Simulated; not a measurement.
# Ba3Br2: one candidate structure, part 2 of 3

Where does Ba3Br2 go from the start given, anti-tetradymite type (R-3m, No. 166)?

DFT PBE, scalar-relativistic, plane waves, PAW.

**3. A loose first relaxation**

Contents of input.yaml:

```yaml
crystal:
  lattice:
    - [2.2159713432, 1.2793916515, 10.2721512396]
    - [-2.2159713432, 1.2793916515, 10.2721512396]
    - [0.0, -2.558783303, 10.2721512396]
  atoms:
    - { symbol: Ba, position: [0.0, 0.0, 0.0] }
    - { symbol: Ba, position: [0.2095, 0.2095, 0.2095] }
    - { symbol: Ba, position: [0.7905, 0.7905, 0.7905] }
    - { symbol: Br, position: [0.4, 0.4, 0.4] }
    - { symbol: Br, position: [0.6, 0.6, 0.6] }
basis:
  ecutwfc: 420
kpoints:
  mp_grid: { grid: [6, 6, 6] }
hamiltonian:
  xc: pbe
scf:
  occupations: { method: gaussian, width: 0.1 }
  lower_state_search: "off"
output:
  forces: true
  stress: true
  eigenvalues: true
relax:
  adjacent_minimum: "off"
  f_tol: 0.04
  max_steps: 70
  cell: { stress_tol: 0.4 }
```

Launch:

```sh
dft run input.yaml --threads 1 --pin off --max-ram 2560MiB --backend cpu --events-out ev --progress --plain --runs-dir out
```

Output:

```text
Warning: RAYON_NUM_THREADS=1 ignored (pool sized by the plan → 1); use --threads N
basis.fft_grid_basis auto: the FFT boxes are laid along the combinations [[1, 0, -1], [0, 1, -1], [0, 0, 1]] of the cell's own vectors, 4.432, 4.432 and 10.586 Å long. The dense box has 30×30×72 points. Along the cell's own vectors, as sized, it would have 72×72×72, 5.76 times as many. Of the 12 symmetry operations that the crystal satisfies within crystal.symmetry.tolerance (time reversal apart; of a slab, those that keep its plane) the dense box along the cell's own vectors carries 12, and the one as laid loses 8 of those. basis.fft_grid_basis: typed keeps the cell's own vectors: state it where this run's energies or levels are differenced outside the engine with another run's, or held beside a run that keeps those vectors.
Engine: dft, x86_64-unknown-linux-gnu
Pseudopotentials: kind: paw
Pseudopotential: Ba, paw, valence charge 10, recommended cutoff 420 eV (normal), Ba.paw
Pseudopotential: Br, paw, valence charge 7, recommended cutoff 420 eV (normal), Br.paw
Functional definition: PBE
  parameter kappa = 0.804
  parameter beta = 0.06672455060314922
  exchange = pbe_x(kappa = kappa, mu = beta*pi^2/3)
  correlation = pbe_c(beta = beta)
Crystal: 5 atoms, lattice volume = 174.735 Å³
Basis set: ecut = 420 eV, 3455 PW (Γ), FFT grids on a1−a3, a2−a3, a3, exchange–correlation on 60×60×144 points (8 copies of the dense FFT grid, shifted against one another)
Bands: 27, of which v1, the nominal top of the filled ones, is band 22 counted from 1 (21 counted from 0)
Symmetry: 12 space group operations
Space group: R-3m (ITA 166), of the structure as read, at distance tolerance 5.6e-5 Å
k-points: 32 of 216
Non-local potential: Ba, projectors of the file, l = 0: 3, l = 1: 2, l = 2: 2, l = 3: 2
Non-local potential: Br, projectors of the file, l = 0: 2, l = 1: 2, l = 2: 2
PAW form: soft (Blöchl's): semilocal exchange-correlation on the pseudo side does not see the compensation charge
PAW one-centre angular grid: Ba, 194 points (default); XC on 64 Gauss nodes
PAW one-centre angular grid: Br, 110 points (default); XC on 64 Gauss nodes
Initial density: superposition of atomic densities (neutral atoms: chi_scale 0, normalization atom), corrected by the library's trained network
Initial wavefunctions: pseudopotential atomic-orbital guess
Functional: x = pbe(κ = 0.804, μ = 0.2195149727645171), c = pbe(β = 0.06672455060314922)
SCF iter   1: F=—  HF=-23420.220392 eV  |F-HF|=—  |Δ(HF+E_count)|=         —  Δρ=3.04e-3  dr2=1.71e-1  ethr=1.77e-3  ⟨swp⟩=10.9  Hψ=5457  notcnv=0
preconditioner: auto → Kerker (q_TF=auto, 2.168 Å⁻¹)  [metal: Δε(μ)=0.001 eV  Ē_g=10.570 eV  σ=0.100 eV  W_gap=0.01  n_scr=30 (ndim 8)  ℏωp=16.4 eV  f_vac=0.000  D(μ)=7.70/eV (n_scr^D=56)]
SCF iter   2: F=—  HF=-23420.212556 eV  |F-HF|=—  |Δ(HF+E_count)|=   7.84e-3  Δρ=1.87e-3  dr2=6.19e-2  ethr=3.88e-4  ⟨swp⟩=1.0  Hψ=1121  notcnv=0
SCF iter   3: F=—  HF=-23420.208454 eV  |F-HF|=—  |Δ(HF+E_count)|=   4.10e-3  Δρ=3.99e-4  dr2=9.77e-4  ethr=1.41e-4  ⟨swp⟩=1.8  Hψ=904  notcnv=0
SCF iter   4: F=—  HF=-23420.208430 eV  |F-HF|=—  |Δ(HF+E_count)|=   2.42e-5  Δρ=1.68e-4  dr2=1.75e-4  ethr=2.22e-6  ⟨swp⟩=2.3  Hψ=1343  notcnv=0
SCF iter   5: F=—  HF=-23420.208424 eV  |F-HF|=—  |Δ(HF+E_count)|=   6.08e-6  Δρ=4.30e-5  dr2=1.25e-5  ethr=3.98e-7  ⟨swp⟩=2.5  Hψ=1246  notcnv=0
SCF iter   6: F=—  HF=-23420.208449 eV  |F-HF|=—  |Δ(HF+E_count)|=   2.50e-5  Δρ=1.16e-5  dr2=5.06e-7  ethr=2.85e-8  ⟨swp⟩=2.6  Hψ=1369  notcnv=0
SCF iter   7: F=-23420.208449 eV  HF=-23420.208449 eV  |F-HF|=7.50e-9  |Δ(HF+E_count)|=   9.34e-8  Δρ=2.81e-6  dr2=3.37e-8  ethr=2.27e-10  ⟨swp⟩=8.4  Hψ=4919  notcnv=0
SCF 1 converged in 7 iterations: F = -23420.208449 eV  dr2 = 3.37e-8
relax step   1: F+E_penalty+E_count = -23420.20844888 eV  Δ(F+E_penalty+E_count) = +0.000e0 eV  max|allowed force component| = 9.710e-1 eV/Å  Δτ_max = 0.0000 Å  P = +4.339 GPa  Ω = 174.735 Å³  (7 SCF iters, dr2 threshold 1.00e-7 eV, accepted)
Crystal: 5 atoms, lattice volume = 192.567 Å³
Basis set: ecut = 420 eV, 3797 PW (Γ), FFT grids on a1−a3, a2−a3, a3, exchange–correlation on 60×60×144 points (8 copies of the dense FFT grid, shifted against one another)
Initial density: handed on by an earlier stage of this run
Initial wavefunctions: those handed on with the density
iter 1 solved again at ethr=2.57e-3 eV; its pass at ethr=3.10e-3 eV (dr2=1.13e0 eV) is discarded
SCF iter   1: F=—  HF=-23420.992246 eV  |F-HF|=—  |Δ(HF+E_count)|=         —  Δρ=8.50e-3  dr2=1.15e0  ethr=2.57e-3  ⟨swp⟩=1.0  Hψ=5931  notcnv=0
preconditioner: auto → Kerker (q_TF=auto, 2.133 Å⁻¹)  [metal: Δε(μ)=0.046 eV  Ē_g=10.572 eV  σ=0.100 eV  W_gap=0.25  n_scr=36 (ndim 8)  ℏωp=15.6 eV  f_vac=0.000  D(μ)=5.06/eV (n_scr^D=36)]
SCF iter   2: F=—  HF=-23420.896194 eV  |F-HF|=—  |Δ(HF+E_count)|=   9.61e-2  Δρ=5.12e-3  dr2=4.78e-1  ethr=2.57e-3  ⟨swp⟩=1.0  Hψ=864  notcnv=0
SCF iter   3: F=—  HF=-23420.838141 eV  |F-HF|=—  |Δ(HF+E_count)|=   5.81e-2  Δρ=1.17e-3  dr2=4.70e-3  ethr=1.09e-3  ⟨swp⟩=3.7  Hψ=1455  notcnv=0
SCF iter   4: F=—  HF=-23420.837558 eV  |F-HF|=—  |Δ(HF+E_count)|=   5.83e-4  Δρ=3.90e-4  dr2=1.92e-3  ethr=1.07e-5  ⟨swp⟩=2.1  Hψ=1618  notcnv=0
SCF iter   5: F=—  HF=-23420.837386 eV  |F-HF|=—  |Δ(HF+E_count)|=   1.72e-4  Δρ=1.59e-4  dr2=3.15e-4  ethr=4.36e-6  ⟨swp⟩=1.1  Hψ=866  notcnv=0
SCF iter   6: F=—  HF=-23420.837398 eV  |F-HF|=—  |Δ(HF+E_count)|=   1.20e-5  Δρ=4.48e-5  dr2=2.36e-5  ethr=7.16e-7  ⟨swp⟩=2.5  Hψ=1292  notcnv=0
SCF iter   7: F=—  HF=-23420.837398 eV  |F-HF|=—  |Δ(HF+E_count)|=   3.62e-7  Δρ=1.20e-5  dr2=6.43e-7  ethr=5.37e-8  ⟨swp⟩=2.4  Hψ=1481  notcnv=0
SCF iter   8: F=-23420.837398 eV  HF=-23420.837398 eV  |F-HF|=1.85e-8  |Δ(HF+E_count)|=   1.25e-7  Δρ=3.55e-6  dr2=7.38e-8  ethr=1.14e-9  ⟨swp⟩=9.2  Hψ=5139  notcnv=0
SCF 2 converged in 8 iterations: F = -23420.837398 eV  dr2 = 7.38e-8
relax step   2: F+E_penalty+E_count = -23420.83739773 eV  Δ(F+E_penalty+E_count) = -6.289e-1 eV  max|allowed force component| = 3.115e-1 eV/Å  Δτ_max = 0.1971 Å  P = +2.005 GPa  Ω = 192.567 Å³  energy of the carried Pulay correction = -5.535e-4 eV  (8 SCF iters, dr2 threshold 5.00e-7 eV, accepted)
Crystal: 5 atoms, lattice volume = 207.976 Å³
Basis set: ecut = 420 eV, 4087 PW (Γ), FFT grids on a1−a3, a2−a3, a3, exchange–correlation on 60×60×144 points (8 copies of the dense FFT grid, shifted against one another)
SCF iter   1: F=—  HF=-23421.564904 eV  |F-HF|=—  |Δ(HF+E_count)|=         —  Δρ=1.19e-2  dr2=4.25e0  ethr=3.10e-3  ⟨swp⟩=11.5  Hψ=5728  notcnv=0
preconditioner: auto → Kerker (q_TF=auto, 2.106 Å⁻¹)  [metal: Δε(μ)=0.036 eV  Ē_g=10.718 eV  σ=0.100 eV  W_gap=0.20  n_scr=36 (ndim 8)  ℏωp=15.0 eV  f_vac=0.000  D(μ)=4.98/eV (n_scr^D=36)]
SCF iter   2: F=—  HF=-23421.289339 eV  |F-HF|=—  |Δ(HF+E_count)|=   2.76e-1  Δρ=6.92e-3  dr2=1.29e0  ethr=3.10e-3  ⟨swp⟩=2.3  Hψ=1187  notcnv=0
SCF iter   3: F=—  HF=-23421.157627 eV  |F-HF|=—  |Δ(HF+E_count)|=   1.32e-1  Δρ=1.52e-3  dr2=1.68e-2  ethr=2.94e-3  ⟨swp⟩=3.3  Hψ=1199  notcnv=0
SCF iter   4: F=—  HF=-23421.155746 eV  |F-HF|=—  |Δ(HF+E_count)|=   1.88e-3  Δρ=5.38e-4  dr2=1.01e-3  ethr=3.81e-5  ⟨swp⟩=2.5  Hψ=1859  notcnv=0
SCF iter   5: F=—  HF=-23421.155888 eV  |F-HF|=—  |Δ(HF+E_count)|=   1.42e-4  Δρ=1.73e-4  dr2=9.13e-5  ethr=2.29e-6  ⟨swp⟩=2.5  Hψ=1623  notcnv=0
SCF iter   6: F=—  HF=-23421.155971 eV  |F-HF|=—  |Δ(HF+E_count)|=   8.26e-5  Δρ=4.36e-5  dr2=9.56e-6  ethr=2.08e-7  ⟨swp⟩=2.5  Hψ=1569  notcnv=0
SCF iter   7: F=—  HF=-23421.155973 eV  |F-HF|=—  |Δ(HF+E_count)|=   1.57e-6  Δρ=1.25e-5  dr2=6.95e-7  ethr=2.17e-8  ⟨swp⟩=2.1  Hψ=1328  notcnv=0
SCF iter   8: F=-23421.155973 eV  HF=-23421.155973 eV  |F-HF|=4.96e-9  |Δ(HF+E_count)|=   1.31e-7  Δρ=2.91e-6  dr2=3.76e-8  ethr=1.14e-9  ⟨swp⟩=10.7  Hψ=5380  notcnv=0
SCF 3 converged in 8 iterations: F = -23421.155973 eV  dr2 = 3.76e-8
relax step   3: F+E_penalty+E_count = -23421.15597269 eV  Δ(F+E_penalty+E_count) = -3.186e-1 eV  max|allowed force component| = 1.408e-1 eV/Å  Δτ_max = 0.1957 Å  P = +1.144 GPa  Ω = 207.976 Å³  energy of the carried Pulay correction = -9.905e-4 eV  (8 SCF iters, dr2 threshold 5.00e-7 eV, accepted)
Crystal: 5 atoms, lattice volume = 223.691 Å³
Basis set: ecut = 420 eV, 4347 PW (Γ), FFT grids on a1−a3, a2−a3, a3, exchange–correlation on 60×60×144 points (8 copies of the dense FFT grid, shifted against one another)
SCF iter   1: F=—  HF=-23421.380949 eV  |F-HF|=—  |Δ(HF+E_count)|=         —  Δρ=6.63e-3  dr2=2.06e0  ethr=3.10e-3  ⟨swp⟩=10.8  Hψ=5558  notcnv=0
preconditioner: auto → Kerker (q_TF=auto, 2.081 Å⁻¹)  [metal: Δε(μ)=0.019 eV  Ē_g=5.453 eV  σ=0.100 eV  W_gap=0.11  n_scr=36 (ndim 8)  ℏωp=9.9 eV  f_vac=0.000  D(μ)=7.04/eV (n_scr^D=50)]
SCF iter   2: F=—  HF=-23421.277761 eV  |F-HF|=—  |Δ(HF+E_count)|=   1.03e-1  Δρ=3.62e-3  dr2=5.27e-1  ethr=3.10e-3  ⟨swp⟩=1.8  Hψ=1163  notcnv=0
SCF iter   3: F=—  HF=-23421.225049 eV  |F-HF|=—  |Δ(HF+E_count)|=   5.27e-2  Δρ=1.08e-3  dr2=2.05e-2  ethr=1.20e-3  ⟨swp⟩=3.8  Hψ=1811  notcnv=0
SCF iter   4: F=—  HF=-23421.222554 eV  |F-HF|=—  |Δ(HF+E_count)|=   2.49e-3  Δρ=2.88e-4  dr2=5.30e-4  ethr=4.67e-5  ⟨swp⟩=2.0  Hψ=1220  notcnv=0
SCF iter   5: F=—  HF=-23421.222730 eV  |F-HF|=—  |Δ(HF+E_count)|=   1.75e-4  Δρ=1.40e-4  dr2=2.10e-4  ethr=1.21e-6  ⟨swp⟩=2.5  Hψ=1637  notcnv=0
SCF iter   6: F=—  HF=-23421.222694 eV  |F-HF|=—  |Δ(HF+E_count)|=   3.54e-5  Δρ=3.81e-5  dr2=7.99e-6  ethr=4.78e-7  ⟨swp⟩=2.0  Hψ=1409  notcnv=0
SCF iter   7: F=—  HF=-23421.222692 eV  |F-HF|=—  |Δ(HF+E_count)|=   1.72e-6  Δρ=1.57e-5  dr2=1.18e-6  ethr=1.82e-8  ⟨swp⟩=2.1  Hψ=1585  notcnv=0
SCF iter   8: F=-23421.222692 eV  HF=-23421.222692 eV  |F-HF|=3.17e-8  |Δ(HF+E_count)|=   1.83e-8  Δρ=3.53e-6  dr2=9.32e-8  ethr=1.14e-9  ⟨swp⟩=11.3  Hψ=5645  notcnv=0
SCF 4 converged in 8 iterations: F = -23421.222692 eV  dr2 = 9.32e-8
relax step   4: F+E_penalty+E_count = -23421.22269244 eV  Δ(F+E_penalty+E_count) = -6.672e-2 eV  max|allowed force component| = 1.299e-1 eV/Å  Δτ_max = 0.0778 Å  P = -0.107 GPa  Ω = 223.691 Å³  energy of the carried Pulay correction = -1.402e-3 eV  (8 SCF iters, dr2 threshold 5.00e-7 eV, accepted)
Crystal: 5 atoms, lattice volume = 222.286 Å³
Basis set: ecut = 420 eV, 4335 PW (Γ), FFT grids on a1−a3, a2−a3, a3, exchange–correlation on 60×60×144 points (8 copies of the dense FFT grid, shifted against one another)
iter 1 solved again at ethr=5.43e-4 eV; its pass at ethr=3.10e-3 eV (dr2=2.39e-1 eV) is discarded
SCF iter   1: F=—  HF=-23421.252035 eV  |F-HF|=—  |Δ(HF+E_count)|=         —  Δρ=2.04e-3  dr2=2.46e-1  ethr=5.43e-4  ⟨swp⟩=1.1  Hψ=5097  notcnv=0
preconditioner: auto → Kerker (q_TF=auto, 2.083 Å⁻¹)  [metal: Δε(μ)=0.011 eV  Ē_g=5.245 eV  σ=0.100 eV  W_gap=0.06  n_scr=36 (ndim 8)  ℏωp=10.0 eV  f_vac=0.000  D(μ)=4.66/eV (n_scr^D=30)]
SCF iter   2: F=—  HF=-23421.240291 eV  |F-HF|=—  |Δ(HF+E_count)|=   1.17e-2  Δρ=1.30e-3  dr2=1.04e-1  ethr=5.43e-4  ⟨swp⟩=1.7  Hψ=918  notcnv=0
SCF iter   3: F=—  HF=-23421.231390 eV  |F-HF|=—  |Δ(HF+E_count)|=   8.90e-3  Δρ=4.01e-4  dr2=6.27e-4  ethr=2.36e-4  ⟨swp⟩=2.7  Hψ=1416  notcnv=0
SCF iter   4: F=—  HF=-23421.231192 eV  |F-HF|=—  |Δ(HF+E_count)|=   1.98e-4  Δρ=1.74e-4  dr2=1.14e-4  ethr=1.43e-6  ⟨swp⟩=2.4  Hψ=1758  notcnv=0
SCF iter   5: F=—  HF=-23421.231177 eV  |F-HF|=—  |Δ(HF+E_count)|=   1.45e-5  Δρ=5.63e-5  dr2=4.83e-5  ethr=2.58e-7  ⟨swp⟩=2.5  Hψ=1524  notcnv=0
SCF iter   6: F=—  HF=-23421.231173 eV  |F-HF|=—  |Δ(HF+E_count)|=   4.01e-6  Δρ=1.92e-5  dr2=1.14e-6  ethr=1.10e-7  ⟨swp⟩=2.5  Hψ=1447  notcnv=0
SCF iter   7: F=-23421.231173 eV  HF=-23421.231173 eV  |F-HF|=8.43e-9  |Δ(HF+E_count)|=   1.07e-7  Δρ=5.27e-6  dr2=1.25e-7  ethr=1.14e-9  ⟨swp⟩=11.8  Hψ=5987  notcnv=0
SCF 5 converged in 7 iterations: F = -23421.231173 eV  dr2 = 1.25e-7
relax step   5: F+E_penalty+E_count = -23421.23117339 eV  Δ(F+E_penalty+E_count) = -8.481e-3 eV  max|allowed force component| = 7.561e-2 eV/Å  Δτ_max = 0.0239 Å  P = +0.015 GPa  Ω = 222.286 Å³  energy of the carried Pulay correction = -1.366e-3 eV  (7 SCF iters, dr2 threshold 5.00e-7 eV, accepted)
Crystal: 5 atoms, lattice volume = 222.978 Å³
Basis set: ecut = 420 eV, 4365 PW (Γ), FFT grids on a1−a3, a2−a3, a3, exchange–correlation on 60×60×144 points (8 copies of the dense FFT grid, shifted against one another)
iter 1 solved again at ethr=8.50e-4 eV; its pass at ethr=3.10e-3 eV (dr2=3.74e-1 eV) is discarded
SCF iter   1: F=—  HF=-23421.270355 eV  |F-HF|=—  |Δ(HF+E_count)|=         —  Δρ=2.77e-3  dr2=3.86e-1  ethr=8.50e-4  ⟨swp⟩=1.3  Hψ=6417  notcnv=0
preconditioner: auto → Kerker (q_TF=auto, 2.082 Å⁻¹)  [metal: Δε(μ)=0.009 eV  Ē_g=5.211 eV  σ=0.100 eV  W_gap=0.05  n_scr=36 (ndim 8)  ℏωp=9.9 eV  f_vac=0.000  D(μ)=4.67/eV (n_scr^D=30)]
SCF iter   2: F=—  HF=-23421.251474 eV  |F-HF|=—  |Δ(HF+E_count)|=   1.89e-2  Δρ=1.80e-3  dr2=1.68e-1  ethr=8.50e-4  ⟨swp⟩=1.3  Hψ=882  notcnv=0
SCF iter   3: F=—  HF=-23421.237531 eV  |F-HF|=—  |Δ(HF+E_count)|=   1.39e-2  Δρ=4.11e-4  dr2=1.71e-3  ethr=3.81e-4  ⟨swp⟩=2.1  Hψ=1038  notcnv=0
SCF iter   4: F=—  HF=-23421.238319 eV  |F-HF|=—  |Δ(HF+E_count)|=   7.88e-4  Δρ=2.04e-4  dr2=2.19e-4  ethr=3.88e-6  ⟨swp⟩=2.3  Hψ=1768  notcnv=0
SCF iter   5: F=—  HF=-23421.238322 eV  |F-HF|=—  |Δ(HF+E_count)|=   2.53e-6  Δρ=6.43e-5  dr2=4.30e-5  ethr=4.99e-7  ⟨swp⟩=2.2  Hψ=1526  notcnv=0
SCF iter   6: F=—  HF=-23421.238320 eV  |F-HF|=—  |Δ(HF+E_count)|=   2.19e-6  Δρ=2.46e-5  dr2=4.69e-6  ethr=9.77e-8  ⟨swp⟩=1.8  Hψ=1179  notcnv=0
SCF iter   7: F=-23421.238320 eV  HF=-23421.238320 eV  |F-HF|=6.92e-8  |Δ(HF+E_count)|=   3.27e-7  Δρ=5.08e-6  dr2=2.11e-7  ethr=8.12e-10  ⟨swp⟩=9.9  Hψ=6722  notcnv=0
SCF 6 converged in 7 iterations: F = -23421.238320 eV  dr2 = 2.11e-7
relax step   6: F+E_penalty+E_count = -23421.23831994 eV  Δ(F+E_penalty+E_count) = -7.147e-3 eV  max|allowed force component| = 3.311e-2 eV/Å  Δτ_max = 0.0438 Å  P = -0.051 GPa  Ω = 222.978 Å³  energy of the carried Pulay correction = -1.384e-3 eV  (7 SCF iters, dr2 threshold 3.57e-7 eV, accepted)
Basis set: ecut = 420 eV, 4365 PW (Γ), FFT grids on a1−a3, a2−a3, a3, exchange–correlation on 64×64×180 points (8 copies of the dense FFT grid, shifted against one another)
Initial wavefunctions: pseudopotential atomic-orbital guess (no wavefunctions were taken with the density)
iter 1 solved again at ethr=1.49e-6 eV; its pass at ethr=3.10e-3 eV (dr2=6.53e-4 eV) is discarded
SCF iter   1: F=—  HF=-23421.245315 eV  |F-HF|=—  |Δ(HF+E_count)|=         —  Δρ=1.73e-4  dr2=8.91e-6  ethr=1.49e-6  ⟨swp⟩=3.4  Hψ=7642  notcnv=0
preconditioner: auto → Kerker (q_TF=auto, 2.082 Å⁻¹)  [metal: Δε(μ)=0.026 eV  Ē_g=5.278 eV  σ=0.100 eV  W_gap=0.14  n_scr=36 (ndim 8)  ℏωp=9.9 eV  f_vac=0.000  D(μ)=4.48/eV (n_scr^D=30)]
SCF iter   2: F=—  HF=-23421.245339 eV  |F-HF|=—  |Δ(HF+E_count)|=   2.42e-5  Δρ=9.32e-5  dr2=2.64e-6  ethr=2.03e-8  ⟨swp⟩=2.2  Hψ=1440  notcnv=0
SCF iter   3: F=—  HF=-23421.245416 eV  |F-HF|=—  |Δ(HF+E_count)|=   7.63e-5  Δρ=2.53e-6  dr2=2.18e-8  ethr=6.00e-9  ⟨swp⟩=2.0  Hψ=1575  notcnv=0
SCF iter   4: F=-23421.245416 eV  HF=-23421.245416 eV  |F-HF|=7.28e-12  |Δ(HF+E_count)|=   5.78e-9  Δρ=6.44e-7  dr2=2.45e-9  ethr=7.27e-12  ⟨swp⟩=8.7  Hψ=4654  notcnv=0
SCF 7 converged in 4 iterations: F = -23421.245416 eV  dr2 = 2.45e-9
relax step   7: F+E_penalty+E_count = -23421.24541560 eV  Δ(F+E_penalty+E_count) = -7.096e-3 eV  max|allowed force component| = 3.316e-2 eV/Å  Δτ_max = 0.0000 Å  P = +0.008 GPa  Ω = 222.978 Å³  stress off target by 1.65e-1 GPa  SCF on the basis re-selected at this cell (its energy is not comparable with the rows above)  (4 SCF iters)
basis re-selected at this cell: Δ(F+E_penalty+E_count) = -7.096e-3 eV, ΔP = +0.059 GPa vs the last step (what re-selecting the basis moved, of the pressure what is left beyond the Pulay correction that the steps carried, after the strain that the cell walked since its last selection, with what the two solves' SCF thresholds leave and, on support functions, any second-order correction that the steps lacked; it is no measure of the basis error at this ecutwfc). The dense FFT grid was sized anew with the basis: this SCF ran on 32×32×90 points, the steps before it on 30×30×72, so part of this shift can come from that change (see relax.cell in the input reference). This SCF's stress stands 1.65e-1 GPa from its target on what of the cell is left free (relax.cell.stress_tol is 4.00e-1 GPa) and its largest allowed force component is 3.32e-2 eV/Å (relax.f_tol is 4.00e-2 eV/Å): within both
SCF converged after 4 iterations
Free energy (F): -23421.245416 eV
Harris-Foulkes:  -23421.245416 eV  (|F-HF|=7.28e-12)
Internal energy: -23421.223022 eV  (E = F + TS)
E sigma→0 (E₀):  -23421.234219 eV
Entropy (-TS):   -0.022394 eV (-4.479 meV/atom)
Fermi energy:    7.328294 eV
--- Per-component energies (eV) ---
  E_band       = -254.748881
  E_kinetic    = 770.278954
  E_local      = -1642.991460  (includes V_loc(G=0)·N_el)
  E_nonlocal   = 311.325231
  E_hartree    = 524.748823
  E_xc         = -1031.891132
  E_vxc        = -612.415916  (∫ρ·V_xc dr)
  E_paw        = -20170.713963  (= ΣΔE_a)
  E_vpaw       = -130.442946  (= ΣTr[D̂ρ^β])
  E_aug_tail   = -0.000006  (compensation charges beyond the density's cutoff)
  E_ewald      = -2181.979469
  E_smearing   = -0.022394  (= −TS)
  E_closure    = 0.000000  (closes the sum)
  Σ components = -23421.245416   (vs F -23421.245416, Δ=0.00e0)
--- Forces (eV/Å), atoms counted from 1 ---
  atom   1  Ba    -0.00000000    -0.00000000     0.00000000
  atom   2  Ba    -0.00000000    -0.00000000     0.00849086
  atom   3  Ba     0.00000000     0.00000000    -0.00849086
  atom   4  Br     0.00000000     0.00000000     0.03315834
  atom   5  Br    -0.00000000     0.00000000    -0.03315834
  max |Σ_I F_I| component: 6.94e-18 eV/Å
--- Stress (GPa, compression-positive) ---
       -0.070313       0.000000      -0.000000
        0.000000      -0.070313      -0.000000
       -0.000000      -0.000000       0.165131
  P = ⅓ Tr σ = 0.0082 GPa (0.082 kbar)
--- Band table (eV; the first three rows and the last of 32) ---
  k-point 0: bands = ["-22.1574", "-21.8608", "-21.8442", "-10.3448", "-10.1972", "-7.3080", "-7.3080", "-7.1802", "-7.1258", "-6.9143", "-6.9143", "-6.9124", "-6.8849", "-6.8849", "1.0692", "1.6279", "1.6279", "1.7518", "2.0160", "2.0160", "5.3992", "6.8218", "7.5882", "8.0416", "8.1931", "8.2423", "8.2423"]
  k-point 1: bands = ["-22.1518", "-21.8557", "-21.8411", "-10.3055", "-10.2236", "-7.3355", "-7.3291", "-7.2305", "-7.1208", "-6.9601", "-6.9477", "-6.9324", "-6.9198", "-6.8971", "1.1952", "1.4534", "1.6356", "1.7550", "1.8830", "1.9704", "5.8276", "6.9322", "7.5746", "7.9517", "8.0012", "8.4502", "8.5283"]
  k-point 2: bands = ["-22.1405", "-21.8449", "-21.8353", "-10.2991", "-10.1990", "-7.4303", "-7.3708", "-7.2879", "-7.1490", "-7.0582", "-7.0041", "-6.9676", "-6.9590", "-6.9221", "1.1661", "1.3859", "1.6123", "1.6371", "1.8106", "1.9199", "6.5641", "6.7648", "7.4509", "7.7824", "8.2853", "8.6234", "8.7923"]
  k-point 31: bands = ["-22.1574", "-21.8609", "-21.8441", "-10.3460", "-10.1958", "-7.3080", "-7.3080", "-7.2205", "-7.0625", "-6.9356", "-6.9143", "-6.9143", "-6.8849", "-6.8849", "1.0899", "1.6296", "1.6296", "1.7148", "2.0137", "2.0137", "5.6873", "6.3889", "7.4667", "8.0673", "8.1679", "8.1679", "8.1874"]
--- Relaxed structure (6 steps of the walk, 6 accepted, 1 SCFs on fresh bases) ---
  F+E_penalty+E_count = -23421.24541560 eV   max|allowed force component| = 3.316e-2 eV/Å   (the final SCF, on the basis selected at the relaxed cell)
  cell:  # Å, volume = 222.9778 Å³
    - [2.3252184036698322, 1.3424654712834485, 11.90538402339564]
    - [-2.3252184036698322, 1.3424654712834485, 11.90538402339564]
    - [-6.212642265709816e-33, -2.6849309425669, 11.90538402339564]
  atoms:
    - { symbol: Ba, position: [2.0265162794207732e-19, 2.0265162794207816e-19, 2.0265162794207676e-19] }
    - { symbol: Ba, position: [0.2173459550034218, 0.2173459550034218, 0.2173459550034218] }
    - { symbol: Ba, position: [0.7826540449965781, 0.7826540449965781, 0.7826540449965782] }
    - { symbol: Br, position: [0.38617637925996895, 0.38617637925996895, 0.38617637925996895] }
    - { symbol: Br, position: [0.6138236207400309, 0.6138236207400309, 0.613823620740031] }
```

Wall time 40 s (1 thread of Intel Xeon 6975P-C (Granite Rapids), shared host); peak memory 0.55 GiB.

Step by step:

| step | energy from step 1 (eV/cell) | largest force component (eV/Å) | pressure (GPa) | volume (Å³) |
| --- | --- | --- | --- | --- |
| 1 | 0.0000 | 0.9710 | 4.34 | 174.74 |
| 2 | -0.6289 | 0.3115 | 2.01 | 192.57 |
| 3 | -0.9475 | 0.1408 | 1.14 | 207.98 |
| 4 | -1.0142 | 0.1299 | -0.11 | 223.69 |
| 5 | -1.0227 | 0.0756 | 0.02 | 222.29 |
| 6 | -1.0299 | 0.0331 | -0.05 | 222.98 |
| 7 | -1.0370 | 0.0332 | 0.01 | 222.98 |

Step 1 is the start. Step 7 repeats the geometry before it on a plane-wave basis chosen anew for that cell, so its energy need not be comparable with the rows above.

Lengths and angles in the start's conventional setting:

|  | before | after | change |
| --- | --- | --- | --- |
| a (Å) | 4.432 | 4.650 | +4.9 % |
| b (Å) | 4.432 | 4.650 | +4.9 % |
| c (Å) | 30.816 | 35.716 | +15.9 % |
| volume (Å³/atom) | 34.95 | 44.60 | +27.6 % |
| shortest distance (Å) | 3.107 | 3.282 | +5.6 % |
| space group (0.01 Å) | R-3m | R-3m | same |

The run keeps the 12 symmetry operations of the start, so it could not have lowered the symmetry.

(Continued in part 3 of 3.)
